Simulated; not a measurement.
**YSi (sextet): inputs that go wrong**

2 inputs are run for YSi (sextet) as typed; the log has to tell whether the result can be used and what must change.

The runs use an electronic-structure code, Gaussian basis; the settings change from run to run.

24 further runs of the same task are left out: 12 for a known fault of the program, 6 that didn't finish, 6 set aside as unsound or not needed.

### 1 The geometry

The geometry is a PBE0/def2-TZVP stationary point (not a proven minimum) of the parent state, kept for this charge and spin. No spin-orbit coupling is included. Elements past krypton take def2 core potentials.

2 atoms, charge 0, spin multiplicity 6.

Atoms are counted from 1 here; the program's logs count them from 0.

Bond lengths: Y1–Si2 2.663 Å.

### 2 Attempt 1

File in.yaml:

```yaml
crystal:
  periodic: [false, false, false]
  atoms:
    - {symbol: Y, position_ang: [0.000000, 0.000000, 0.000000]}
    - {symbol: Si, position_ang: [0.000000, 0.000000, 2.663000]}
basis:
  gaussian: {orbitals: def2-mTZVP}
magnetization: {spin_polarized: false, initial_magnetization: 5}
hamiltonian: {xc: r2scan}
correlation: {method: fic_mrcisd_q, electrons: outside_noble_gas, active_space: {window: {electrons: 7, orbitals: 7}}}
scf: {lower_state_search: light}
```

Command:

```console
dft run in.yaml --threads 1 --pin off --events-out ev --progress --plain --max-ram 2393MiB
```

The program printed:

```text
Error: invalid value for `correlation.active_space`: it starts from restricted Hartree–Fock orbitals; set hamiltonian.xc: hf without magnetization.spin_polarized
```

Run time: 0.03 s. Hardware: 1 thread of AMD EPYC 9R45, shared host.

What is wrong: The run was refused. An active space is asked on a functional's orbitals. To mend it, start from Hartree-Fock.

### 3 Attempt 2

File in.yaml:

```yaml
crystal:
  periodic: [false, false, false]
  atoms:
    - {symbol: Y, position_ang: [0.000000, 0.000000, 0.000000]}
    - {symbol: Si, position_ang: [0.000000, 0.000000, 2.663000]}
basis:
  gaussian: {orbitals: def2-SVP}
magnetization: {spin_polarized: false, initial_magnetization: 5}
correlation: {active_space: {window: {electrons: 7, orbitals: 7}, places: [1, 2]}}
```

Launched as before.

The program printed:

```text
Error: invalid value for `correlation.active_space`: name one of window, places and ras
```

Run time: 0.03 s. Hardware: 1 thread of AMD EPYC 9R45, shared host.

What is wrong: The run was refused. The active space is defined twice. Cure: keep one definition.

### 4 Summary

| attempt | level | ended | cause | time |
| --- | --- | --- | --- | --- |
| 1 | MRCISD+Q(7,7)/def2-mTZVP | refused | an active space is asked on a functional's orbitals | 0.03 s |
| 2 | CASSCF(7,7)/def2-SVP | refused | the active space is defined twice | 0.03 s |

2 refused.
